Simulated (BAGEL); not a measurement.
# HF/3-21G (density fitting with qzvpp-jkfit) run of BCNCl2 (BCl2(CN))

What is the electronic atomisation energy of BCNCl2 (BCl2(CN)) at HF/3-21G (density fitting with qzvpp-jkfit)? 

The calculation is run with BAGEL 1.2.2.

14 further runs of the same task are left out: 2 that didn't finish, 12 set aside as unsound or not needed.

## (1) The molecule

The species is BCNCl2 (5 atoms), meant as a singlet with charge 0. As SMILES, `N#CB(Cl)Cl`. Geometry: relaxed at GFN2-xTB.

Bond lengths: B1–Cl2 1.711 Å, B1–Cl3 1.712 Å, B1–C4 1.530 Å, C4–N5 1.147 Å. Angles: Cl2–B1–Cl3 121.4°, Cl2–B1–C4 119.4°, Cl3–B1–C4 119.3°, B1–C4–N5 179.9°.

## (2) The energy at HF/3-21G (density fitting with qzvpp-jkfit)

job.json

```json
{ "bagel" : [

{
  "title" : "molecule",
  "basis" : "3-21g",
  "df_basis" : "qzvpp-jkfit",
  "angstrom" : true,
  "geometry" : [
    { "atom" : "B", "xyz" : [    0.253340,    0.438150,    0.006010 ] },
    { "atom" : "Cl", "xyz" : [    1.963610,    0.419120,    0.054330 ] },
    { "atom" : "Cl", "xyz" : [   -0.620890,    1.910200,   -0.020890 ] },
    { "atom" : "C", "xyz" : [   -0.511540,   -0.887200,   -0.013590 ] },
    { "atom" : "N", "xyz" : [   -1.084520,   -1.880260,   -0.025860 ] }
  ]
},
{ "title" : "hf" },
{ "title" : "print", "file" : "orbitals.molden", "orbitals" : true }

]}
```

Run with:

```console
$ BAGEL_NUM_THREADS=1 BAGEL job.json > job.out
```

Standard output:

```text
* using 1 threads per process

  ===============================================================
  ===============================================================

  *** Geometry ***

  { "atom" : "B", "xyz" : [      0.478743,      0.827984,      0.011357 ] },
  { "atom" : "Cl", "xyz" : [      3.710685,      0.792022,      0.102669 ] },
  { "atom" : "Cl", "xyz" : [     -1.173312,      3.609755,     -0.039476 ] },
  { "atom" : "C", "xyz" : [     -0.966671,     -1.676565,     -0.025681 ] },
  { "atom" : "N", "xyz" : [     -2.049446,     -3.553176,     -0.048868 ] },

  Number of auxiliary basis functions:      483

  Since a DF basis is specified, we compute 2- and 3-index integrals:
    o Being stored without compression. Storage requirement is 0.011 GB

  Number of basis functions:       53
  Number of electrons      :       52

    * METHOD: MOLECULE                             0.15

  *** RHF ***

  === Nuclear Repulsion ===
   212.0119779631

      * DIIS with orbital gradients will be used.

  === RHF iteration (3-21g) ===
      0      -1030.84471662          0.02452282           0.05
      1      -1030.89911840          0.02314130           0.04
      2      -1031.00212106          0.00204906           0.04
      3      -1031.00381931          0.00069949           0.04
      4      -1031.00402970          0.00016104           0.04
      5      -1031.00404877          0.00007742           0.04
      6      -1031.00405382          0.00003979           0.04
      7      -1031.00405544          0.00001843           0.04
      8      -1031.00405584          0.00000526           0.04
      9      -1031.00405585          0.00000293           0.05
     10      -1031.00405585          0.00000071           0.05
     11      -1031.00405585          0.00000019           0.05
     12      -1031.00405585          0.00000006           0.05
     13      -1031.00405585          0.00000003           0.04
     14      -1031.00405585          0.00000001           0.05
     15      -1031.00405585          0.00000001           0.05
    * SCF iteration converged.

    * Permanent dipole moment:
           (   -0.281107,    -0.481800,    -0.006249) a.u.

    * METHOD: HF                                   0.82

    * METHOD: PRINT                                0.01

  ===============================================================
```

It took 1.1 s on 1 thread of Arm Neoverse V2, shared host.

## (3) The B atom, same level

input.json

```json
{ "bagel" : [

{
  "title" : "molecule",
  "basis" : "3-21g",
  "df_basis" : "qzvpp-jkfit",
  "angstrom" : true,
  "geometry" : [
    { "atom" : "B", "xyz" : [    0.000000,    0.000000,    0.000000 ] }
  ]
},
{ "title" : "uhf", "charge" : 0, "nopen" : 1 },
{ "title" : "print", "file" : "orbitals.molden", "orbitals" : true }

]}
```

Run the same way, it converges to -24.38978 Eh (log not shown).

## (4) The C atom at the same level

hf.json

```json
{ "bagel" : [

{
  "title" : "molecule",
  "basis" : "3-21g",
  "df_basis" : "qzvpp-jkfit",
  "angstrom" : true,
  "geometry" : [
    { "atom" : "C", "xyz" : [       0.000000,       0.000000,       0.000000 ] }
  ]
},

{ "title" : "uhf", "nopen" : 2 },

{ "title" : "print", "file" : "orbitals.molden", "orbitals" : true }

]}
```

Run the same way, it converges to -37.48108 Eh (log not shown).

## (5) The Cl atom at the same level

calc.json

```json
{ "bagel": [

{
  "title": "molecule",
  "basis": "3-21g",
  "df_basis": "qzvpp-jkfit",
  "angstrom": true,
  "geometry": [
    { "atom": "Cl", "xyz": [       0.000000,       0.000000,       0.000000 ] }
  ]
},

{
  "title": "uhf",
  "nopen": 1
},

{
  "title": "print",
  "file": "orbitals.molden",
  "orbitals": true
}

]}
```

Run the same way, it converges to -457.27650 Eh (log not shown).

## (6) The N atom at the same level

job.json

```json
{ "bagel" : [

{
  "title" : "molecule",
  "basis" : "3-21g",
  "df_basis" : "qzvpp-jkfit",
  "angstrom" : true,
  "geometry" : [
    { "atom" : "N", "xyz" : [       0.000000,       0.000000,       0.000000 ] }
  ]
},

{ "title" : "uhf", "nopen" : 3 },

{ "title" : "print", "file" : "orbitals.molden", "orbitals" : true }

]}
```

Run the same way, it converges to -54.10535 Eh (log not shown).

## (7) Results

Level: HF/3-21G (density fitting with qzvpp-jkfit).

```
                     quantity           value
       molecule: total energy  -1031.00406 Eh
      molecule: dipole moment          1.42 D
        molecule: HOMO energy       -13.32 eV
        molecule: LUMO energy         0.45 eV
      molecule: HOMO–LUMO gap        13.76 eV
         B atom: total energy    -24.38978 Eh
        B atom: dipole moment          0.00 D
                 B atom: ⟨S²⟩           0.750
         C atom: total energy    -37.48108 Eh
        C atom: dipole moment          0.00 D
                 C atom: ⟨S²⟩           2.001
        Cl atom: total energy   -457.27650 Eh
       Cl atom: dipole moment          0.00 D
                Cl atom: ⟨S²⟩           0.750
         N atom: total energy    -54.10535 Eh
        N atom: dipole moment          0.00 D
                 N atom: ⟨S²⟩           3.752
electronic atomisation energy       12.921 eV
```

What this shows: Taking the molecule apart into free atoms costs 12.92 eV (1247 kJ/mol), before zero-point energy and without spin-orbit coupling. Hartree–Fock lacks the correlation of the bonding pairs, which as a rule makes this value much too low; in minimal bases other errors can mask that. The basis has no polarisation functions, which makes bonds too weak.
